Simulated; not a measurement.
# Ni2O: a trial structure relaxed

The task: take a trial cell of Ni2O to zero force and stress, then test the end with a random kick.

Program: an electronic-structure code. Level of theory: DFT PBE, scalar-relativistic, plane waves, PAW. These are calculated values, not measurements.

1 further run of the same task is left out (it didn't finish).

## (1) The starting structure

The structure is tetragonal, space group I4/mmm (No. 139). Conventional cell: a = 3.281 Å, b = 3.281 Å, c = 4.385 Å, α = 90.00°, β = 90.00°, γ = 90.00°. Ni (site symmetry -4m2) has 4 O at 1.97 Å and 2 Ni at 2.19 Å as nearest neighbours. Around O (site symmetry 4/mmm) lie 8 Ni at 1.97 Å.

As a file:

```xyz
3
Lattice="-1.6406 1.6406 2.1924 1.6406 -1.6406 2.1924 1.6406 1.6406 -2.1924" Properties=species:S:1:pos:R:3 pbc="T T T"
Ni    0.0000    1.6406    1.0962
Ni    1.6406    0.0000    1.0962
O     0.0000    0.0000    0.0000
```

A structure generator made this guess: species swapped into a database cell of TiH2 (I4/mmm, No. 139), with O on the Ti sites and Ni on the H sites. Lengths come from tabulated atomic sizes and are only a guess.

## (2) A first look at the guess

input.yaml

```yaml
crystal:
  lattice:
    - [-1.64060878, 1.64060878, 2.19244529]
    - [1.64060878, -1.64060878, 2.19244529]
    - [1.64060878, 1.64060878, -2.19244529]
  atoms:
    - { symbol: Ni, position: [0.75, 0.25, 0.5], spin: 2.0 }
    - { symbol: Ni, position: [0.25, 0.75, 0.5], spin: 2.0 }
    - { symbol: O, position: [0.0, 0.0, 0.0] }
basis:
  ecutwfc: 420
kpoints:
  mp_grid: { grid: [8, 8, 8] }
hamiltonian:
  xc: pbe
scf:
  occupations: { method: gaussian, width: 0.1 }
  lower_state_search: "off"
output:
  forces: true
  stress: true
  eigenvalues: true
  populations: true
magnetization:
  spin_polarized: true
```

The run is started by

```console
> dft run input.yaml --threads 1 --pin off --max-ram 2560MiB --backend cpu --events-out ev --progress --plain --runs-dir out
```

The log of the run, shortened:

```text
Warning: RAYON_NUM_THREADS=1 ignored (pool sized by the plan → 1); use --threads N
[...]
Pseudopotentials: kind: paw
Pseudopotential: Ni, paw, valence charge 18, recommended cutoff 420 eV (normal), Ni.paw
Pseudopotential: O, paw, valence charge 6, recommended cutoff 420 eV (normal), O.paw
Functional definition: PBE
[...]
Crystal: 3 atoms, lattice volume = 23.605 Å³
Basis set: ecut = 420 eV, 483 PW (Γ), exchange–correlation on 48×48×48 points (8 copies of the dense FFT grid, shifted against one another)
Bands: 28, of which v1, the nominal top of the filled ones, is band 21 counted from 1 (20 counted from 0)
Symmetry: 16 space group operations
Space group: I4/mmm (ITA 139), of the structure as read, at distance tolerance 2.9e-5 Å
[...]
Free energy (F): -12241.692340 eV
[...]
E sigma→0 (E₀):  -12241.686959 eV
Entropy (-TS):   -0.010762 eV (-3.587 meV/atom)
Fermi energy:    21.419550 eV
[...]
--- Forces (eV/Å), atoms counted from 1 ---
  atom   1  Ni     0.00000000    -0.00000000     0.00000000
  atom   2  Ni     0.00000000    -0.00000000     0.00000000
  atom   3  O     -0.00000000     0.00000000     0.00000000
[...]
--- Stress (GPa, compression-positive) ---
       86.370224       0.000000      -0.000000
        0.000000      86.370224      -0.000000
       -0.000000      -0.000000     108.355558
  P = ⅓ Tr σ = 93.6987 GPa (936.987 kbar)
--- Band table (eV; the first three rows and the last of 118) ---
[...]
--- Löwdin populations: 3 sites ---
  site symbol       q [e]    m [muB]
     0     Ni     17.3919     0.8532
     1     Ni     17.3919     0.8532
     2      O      6.8500     0.4139
  spilling = 0.008719 (of n_electrons = 42.000000)
```

Run time: 5.7 s. Hardware: 1 thread of Arm Neoverse V2, shared host; peak memory 0.33 GiB.

Site by site:

| atom | moment in the atom's sphere (μB) | Löwdin electrons |
| --- | --- | --- |
| Ni1 | 0.89 | 17.39 |
| Ni2 | 0.89 | 17.39 |
| O3 | 0.33 | 6.85 |

The Löwdin counts miss 0.37 of the 42 electrons, which the atomic orbitals do not span, so they are no charges.

Read-out: pressure 93.7 GPa, largest force 0.00 eV/Å, gap on this mesh none (metal). A guess like this is first relaxed loosely on the coarse mesh.

## (3) Coarse relaxation

Changes to input.yaml since step 2:

```diff
@@ -25 +25,6 @@
   spin_polarized: true
+relax:
+  adjacent_minimum: "off"
+  f_tol: 0.04
+  max_steps: 70
+  cell: { stress_tol: 0.4 }
```

The run is started by

```console
> dft run input.yaml --threads 1 --pin off --max-ram 2560MiB --backend cpu --events-out ev --progress --plain --runs-dir out
```

The log of the run:

```text
Warning: RAYON_NUM_THREADS=1 ignored (pool sized by the plan → 1); use --threads N
Engine: dft, aarch64-unknown-linux-gnu
[... 4 set-up lines as earlier in the session ...]
  parameter kappa = 0.804
  parameter beta = 0.06672455060314922
  exchange = pbe_x(kappa = kappa, mu = beta*pi^2/3)
  correlation = pbe_c(beta = beta)
Crystal: 3 atoms, lattice volume = 23.605 Å³
Basis set: ecut = 420 eV, 483 PW (Γ), exchange–correlation on 48×48×48 points (8 copies of the dense FFT grid, shifted against one another)
Bands: 28, of which v1, the nominal top of the filled ones, is band 21 counted from 1 (20 counted from 0)
[... 2 set-up lines as earlier in the session ...]
Magnetic group: BNS 139.531 (UNI 1191), of the structure as read, at distance tolerance 2.9e-5 Å
k-points: 59 of 512
Non-local potential: Ni, projectors of the file, l = 0: 3, l = 1: 2, l = 2: 3, l = 3: 1
Non-local potential: O, projectors of the file, l = 0: 2, l = 1: 2, l = 2: 1
PAW form: soft (Blöchl's): semilocal exchange-correlation on the pseudo side does not see the compensation charge
PAW one-centre angular grid: Ni, 590 points (default); XC on 64 Gauss nodes
PAW one-centre angular grid: O, 110 points (default); XC on 64 Gauss nodes
Initial density: superposition of atomic densities (chi_scale 0.1, normalization cell, long waves kept (reshape's long-wave potential 0.00 eV rms))
Starting moments: Σ|m| = 4 μB on 2 of 3 sites
Initial wavefunctions: pseudopotential atomic-orbital guess
Functional: x = pbe(κ = 0.804, μ = 0.2195149727645171), c = pbe(β = 0.06672455060314922)
SCF iter   1: F=—  HF=-12245.421071 eV  |F-HF|=—  |Δ(HF+E_count)|=         —  Δρ=3.57e-1 (↑8.89e-2 ↓3.57e-1)  dr2=2.59e1  dr2_m=6.89e0  M=1.448 μB ∫|m|=1.499 μB  β_m=0.30  ethr=3.10e-3  ⟨swp⟩=5.3  Hψ=12034  notcnv=0
preconditioner: auto → Kerker (q_TF=auto, 3.003 Å⁻¹)  [metal: Δε(μ)=0.004 eV  Ē_g=14.967 eV  σ=0.100 eV  W_gap=0.02  n_scr=14 (ndim 8)  ℏωp=39.0 eV  f_vac=0.000  D(μ)=2.19/eV (n_scr^D=26)]
spin=Collinear: Kerker preconditioning applied to the charge; magnetization (m = ρ↑ − ρ↓) channel mixes plain (no charge-response kernel on spin).
SCF iter   2: F=—  HF=-12241.629376 eV  |F-HF|=—  |Δ(HF+E_count)|=    3.79e0  Δρ=1.34e-1 (↑1.03e-1 ↓1.34e-1)  dr2=7.93e-1  dr2_m=2.91e0  M=2.249 μB ∫|m|=2.341 μB  β_m=0.30  ethr=3.10e-3  ⟨swp⟩=3.2  Hψ=8270  notcnv=0  defer=195
Mixer restart at iter 2: flushing history
spin-set hold released at iteration 2 (the charge has settled, or the pull on large starting moments outlasts its swing): the magnetisation degrees of freedom join the quasi-Newton model from the next iteration; the mixer history was flushed
SCF iter   3: F=—  HF=-12241.641618 eV  |F-HF|=—  |Δ(HF+E_count)|=   1.22e-2  Δρ=9.79e-2 (↑7.21e-2 ↓9.79e-2)  dr2=4.73e-1  dr2_m=1.49e0  M=2.249 μB ∫|m|=2.344 μB  β_m=0.65  ethr=1.89e-3  ⟨swp⟩=2.1  Hψ=4903  notcnv=0  defer=196
SCF iter   4: F=—  HF=-12241.694939 eV  |F-HF|=—  |Δ(HF+E_count)|=   5.33e-2  Δρ=2.31e-2 (↑2.31e-2 ↓1.14e-2)  dr2=1.03e-1  dr2_m=9.24e-3  M=2.149 μB ∫|m|=2.272 μB  β_m=0.60  ethr=1.13e-3  ⟨swp⟩=2.9  Hψ=5628  notcnv=0  defer=198
SCF iter   5: F=—  HF=-12241.687677 eV  |F-HF|=—  |Δ(HF+E_count)|=   7.26e-3  Δρ=7.10e-3 (↑7.10e-3 ↓6.06e-3)  dr2=6.96e-3  dr2_m=7.28e-3  M=2.124 μB ∫|m|=2.241 μB  β_m=0.72  ethr=2.46e-4  ⟨swp⟩=2.4  Hψ=5722  notcnv=0  defer=193
SCF iter   6: F=—  HF=-12241.694779 eV  |F-HF|=—  |Δ(HF+E_count)|=   7.10e-3  Δρ=6.28e-3 (↑6.28e-3 ↓5.62e-3)  dr2=1.71e-2  dr2_m=2.13e-4  M=2.101 μB ∫|m|=2.221 μB  β_m=0.80  ethr=1.66e-5  ⟨swp⟩=2.2  Hψ=5585  notcnv=0  defer=191
SCF iter   7: F=—  HF=-12241.692322 eV  |F-HF|=—  |Δ(HF+E_count)|=   2.46e-3  Δρ=9.67e-4 (↑9.67e-4 ↓2.92e-4)  dr2=1.85e-4  dr2_m=3.43e-5  M=2.084 μB ∫|m|=2.198 μB  β_m=0.78  ethr=1.66e-5  ⟨swp⟩=2.1  Hψ=4709  notcnv=0  defer=191
SCF iter   8: F=—  HF=-12241.692346 eV  |F-HF|=—  |Δ(HF+E_count)|=   2.38e-5  Δρ=4.50e-4 (↑3.01e-4 ↓4.50e-4)  dr2=2.59e-5  dr2_m=2.40e-5  M=2.084 μB ∫|m|=2.197 μB  β_m=0.89  ethr=4.41e-7  ⟨swp⟩=2.4  Hψ=5471  notcnv=0  defer=191
SCF iter   9: F=—  HF=-12241.692339 eV  |F-HF|=—  |Δ(HF+E_count)|=   6.50e-6  Δρ=1.50e-4 (↑1.50e-4 ↓9.19e-5)  dr2=1.20e-6  dr2_m=2.86e-6  M=2.082 μB ∫|m|=2.194 μB  β_m=0.95  ethr=6.16e-8  ⟨swp⟩=2.0  Hψ=4127  notcnv=0  defer=191
SCF iter  10: F=—  HF=-12241.692340 eV  |F-HF|=—  |Δ(HF+E_count)|=   1.15e-6  Δρ=3.44e-5 (↑3.44e-5 ↓3.10e-5)  dr2=4.25e-7  dr2_m=1.13e-7  M=2.081 μB ∫|m|=2.192 μB  β_m=0.97  ethr=2.86e-9  ⟨swp⟩=2.1  Hψ=4778  notcnv=0  defer=191
SCF iter  11: F=-12241.692340 eV  HF=-12241.692340 eV  |F-HF|=4.03e-9  |Δ(HF+E_count)|=   6.22e-9  Δρ=5.01e-6 (↑4.41e-6 ↓5.01e-6)  dr2=8.44e-9  dr2_m=1.56e-9  M=2.081 μB ∫|m|=2.192 μB  ethr=2.38e-10  ⟨swp⟩=9.2  Hψ=16292  notcnv=0
SCF 1 converged in 11 iterations: F = -12241.692340 eV  dr2 = 8.44e-9
relax step   1: F+E_penalty+E_count = -12241.69234038 eV  Δ(F+E_penalty+E_count) = +0.000e0 eV  max|allowed force component| = 1.156e-17 eV/Å  Δτ_max = 0.0000 Å  P = +93.699 GPa  Ω = 23.605 Å³  (11 SCF iters, dr2 threshold 1.00e-7 eV, accepted)
[... from here on, the SCF cycles and remarks between the steps are left out ...]
relax step   2: F+E_penalty+E_count = -12242.81534748 eV  Δ(F+E_penalty+E_count) = -1.123e0 eV  max|allowed force component| = 3.469e-17 eV/Å  Δτ_max = 0.0000 Å  P = +48.267 GPa  Ω = 26.173 Å³  energy of the carried Pulay correction = -1.003e-2 eV  (9 SCF iters, dr2 threshold 3.00e-7 eV, accepted)
relax step   3: F+E_penalty+E_count = -12243.39241493 eV  Δ(F+E_penalty+E_count) = -5.771e-1 eV  max|allowed force component| = 5.782e-18 eV/Å  Δτ_max = 0.0000 Å  P = +13.496 GPa  Ω = 29.312 Å³  energy of the carried Pulay correction = -2.098e-2 eV  (10 SCF iters, dr2 threshold 3.00e-7 eV, accepted)
relax step   4: F+E_penalty+E_count = -12243.45380027 eV  Δ(F+E_penalty+E_count) = -6.139e-2 eV  max|allowed force component| = 1.041e-17 eV/Å  Δτ_max = 0.0000 Å  P = -2.940 GPa  Ω = 31.417 Å³  energy of the carried Pulay correction = -2.761e-2 eV  (10 SCF iters, dr2 threshold 3.00e-7 eV, accepted)
relax step   5: F+E_penalty+E_count = -12243.45961296 eV  Δ(F+E_penalty+E_count) = -5.813e-3 eV  max|allowed force component| = 8.095e-18 eV/Å  Δτ_max = 0.0000 Å  P = +0.158 GPa  Ω = 30.990 Å³  energy of the carried Pulay correction = -2.631e-2 eV  (7 SCF iters, dr2 threshold 3.00e-7 eV, accepted)
relax step   6: F+E_penalty+E_count = -12243.57177277 eV  Δ(F+E_penalty+E_count) = -1.122e-1 eV  max|allowed force component| = 8.674e-18 eV/Å  Δτ_max = 0.0000 Å  P = +5.509 GPa  Ω = 30.990 Å³  stress off target by 7.16e0 GPa  SCF on the basis re-selected at this cell (its energy is not comparable with the rows above)  (9 SCF iters)
relax step   7: F+E_penalty+E_count = -12243.58802888 eV  Δ(F+E_penalty+E_count) = -1.626e-2 eV  max|allowed force component| = 9.252e-18 eV/Å  Δτ_max = 0.0000 Å  P = +1.589 GPa  Ω = 31.744 Å³  energy of the carried Pulay correction = -2.331e-3 eV  (8 SCF iters, dr2 threshold 3.00e-7 eV, accepted)
relax step   8: F+E_penalty+E_count = -12243.58917180 eV  Δ(F+E_penalty+E_count) = -1.143e-3 eV  max|allowed force component| = 2.891e-18 eV/Å  Δτ_max = 0.0000 Å  P = +0.142 GPa  Ω = 32.050 Å³  energy of the carried Pulay correction = -3.419e-3 eV  (6 SCF iters, dr2 threshold 3.00e-7 eV, accepted)
relax step   9: F+E_penalty+E_count = -12243.59265932 eV  Δ(F+E_penalty+E_count) = -3.488e-3 eV  max|allowed force component| = 4.048e-18 eV/Å  Δτ_max = 0.0000 Å  P = +0.109 GPa  Ω = 32.050 Å³  stress off target by 3.28e-1 GPa  SCF on the basis re-selected at this cell (its energy is not comparable with the rows above)  (7 SCF iters)
basis re-selected at this cell: Δ(F+E_penalty+E_count) = -3.488e-3 eV, ΔP = -0.033 GPa vs the last step (what re-selecting the basis moved, of the pressure what is left beyond the Pulay correction that the steps carried, after the strain that the cell walked since its last selection, with what the two solves' SCF thresholds leave and, on support functions, any second-order correction that the steps lacked; it is no measure of the basis error at this ecutwfc). This SCF's stress stands 3.28e-1 GPa from its target on what of the cell is left free (relax.cell.stress_tol is 4.00e-1 GPa) and its largest allowed force component is 4.05e-18 eV/Å (relax.f_tol is 4.00e-2 eV/Å): within both
SCF converged after 7 iterations
Magnetization: 2.3327 μB (22.1664 up, 19.8336 down)
Absolute magnetization: 2.5125 μB (∫|ρ↑−ρ↓|, with the PAW one-centre terms)
Spin contamination: 0.0181 ħ² per cell (⟨S²⟩ above its minimum at these occupations)
Per-site moments (μB) at R_I (Å): [(1.0288574090465257, 0.9006448966118371), (1.0288574090465257, 0.9006448966118371), (0.3460670210519234, 0.9006448966118371)]
Free energy (F): -12243.592659 eV
Harris-Foulkes:  -12243.592659 eV  (|F-HF|=6.09e-10)
Internal energy: -12243.582584 eV  (E = F + TS)
E sigma→0 (E₀):  -12243.587622 eV
Entropy (-TS):   -0.010075 eV (-3.358 meV/atom)
Fermi energy:    14.447255 eV
--- Per-component energies (eV) ---
  E_band       = -673.459390
  E_kinetic    = 736.831537
  E_local      = -8008.625227  (includes V_loc(G=0)·N_el)
  E_nonlocal   = 1342.194055
  E_hartree    = 3339.248393
  E_xc         = -238.657725
  E_vxc        = -306.588385  (∫ρ·V_xc dr)
  E_paw        = -3433.701547  (= ΣΔE_a)
  E_vpaw       = -1115.768712  (= ΣTr[D̂ρ^β])
  E_aug_tail   = 0.003325  (compensation charges beyond the density's cutoff)
  E_ewald      = -5980.875394
  E_smearing   = -0.010075  (= −TS)
  E_closure    = -0.000000  (closes the sum)
  Σ components = -12243.592659   (vs F -12243.592659, Δ=0.00e0)
--- Forces (eV/Å), atoms counted from 1 ---
  atom   1  Ni     0.00000000    -0.00000000     0.00000000
  atom   2  Ni     0.00000000    -0.00000000     0.00000000
  atom   3  O     -0.00000000     0.00000000     0.00000000
  max |Σ_I F_I| component: 1.21e-17 eV/Å
--- Stress (GPa, compression-positive) ---
       -0.000400       0.000000       0.000000
        0.000000      -0.000400       0.000000
        0.000000       0.000000       0.327934
  P = ⅓ Tr σ = 0.1090 GPa (1.090 kbar)
--- Band table (eV; the first three rows and the last of 118) ---
  k-point 0 ↑: bands = ["-89.2122", "-89.1838", "-49.6583", "-49.6554", "-49.6554", "-49.5750", "-49.5750", "-49.5742", "-5.9439", "7.8808", "7.8808", "7.8892", "10.7757", "10.7859", "10.8279", "13.2918", "13.3004", "13.3004", "13.7513", "13.7617", "13.8642", "13.8642", "13.8790", "22.3944", "22.4103", "22.4103", "28.9785", "28.9785"]
[... 3 lines left out ...]
--- Relaxed structure (7 steps of the walk, 7 accepted, 2 SCFs on fresh bases) ---
  F+E_penalty+E_count = -12243.59265932 eV   max|allowed force component| = 4.048e-18 eV/Å   (the final SCF, on the basis selected at the relaxed cell)
  cell:  # Å, volume = 32.0497 Å³
    - [-1.7845541046288393, 1.7845541046288393, 2.51596638860108]
    - [1.7845541046288393, -1.7845541046288393, 2.51596638860108]
    - [1.7845541046288393, 1.7845541046288393, -2.51596638860108]
  atoms:
    - { symbol: Ni, position: [0.75, 0.25, 0.5] }
    - { symbol: Ni, position: [0.25, 0.75, 0.5] }
    - { symbol: O, position: [-4.5855928219905296e-37, -2.4456495050616156e-36, -2.9042087872606683e-36] }
--- Löwdin populations: 3 sites ---
  site symbol       q [e]    m [muB]
     0     Ni     17.3967     0.9918
     1     Ni     17.3967     0.9918
     2      O      6.8650     0.4049
  spilling = 0.008134 (of n_electrons = 42.000000)
```

Wall time 43 s (1 thread of Arm Neoverse V2, shared host); peak memory 0.38 GiB.

The steps of the relaxation:

| step | E - E(step 1) (eV/cell) | largest force component (eV/Å) | pressure (GPa) | volume (Å³) |
| --- | --- | --- | --- | --- |
| 1 | 0.0000 | 0.0000 | 93.70 | 23.60 |
| 2 | -1.1230 | 0.0000 | 48.27 | 26.17 |
| 3 | -1.7001 | 0.0000 | 13.50 | 29.31 |
| 4 | -1.7615 | 0.0000 | -2.94 | 31.42 |
| 5 | -1.7673 | 0.0000 | 0.16 | 30.99 |
| 6 | -1.8794 | 0.0000 | 5.51 | 30.99 |
| 7 | -1.8957 | 0.0000 | 1.59 | 31.74 |
| 8 | -1.8968 | 0.0000 | 0.14 | 32.05 |
| 9 | -1.9003 | 0.0000 | 0.11 | 32.05 |

Step 1 is the start. Steps 6, 9 each repeat the geometry before them on a plane-wave basis chosen anew, so the energy can jump there without any move.

Lengths and angles in the start's conventional setting:

|  | before | after | change |
| --- | --- | --- | --- |
| a (Å) | 3.281 | 3.569 | +8.8 % |
| b (Å) | 3.281 | 3.569 | +8.8 % |
| c (Å) | 4.385 | 5.032 | +14.8 % |
| volume (Å³/atom) | 7.87 | 10.68 | +35.8 % |
| shortest distance (Å) | 1.973 | 2.183 | +10.7 % |
| space group (0.01 Å) | I4/mmm | I4/mmm | same |

Forces and stress were held to the start's 16 operations: a distortion of lower symmetry was not tested.

Per atom:

| atom | moment in the atom's sphere (μB) | Löwdin electrons |
| --- | --- | --- |
| Ni1 | 1.03 | 17.40 |
| Ni2 | 1.03 | 17.40 |
| O3 | 0.35 | 6.87 |

The Löwdin counts miss 0.34 of the 42 electrons, which the atomic orbitals do not span, so they are no charges.

(Continued in part 2 of 3.)
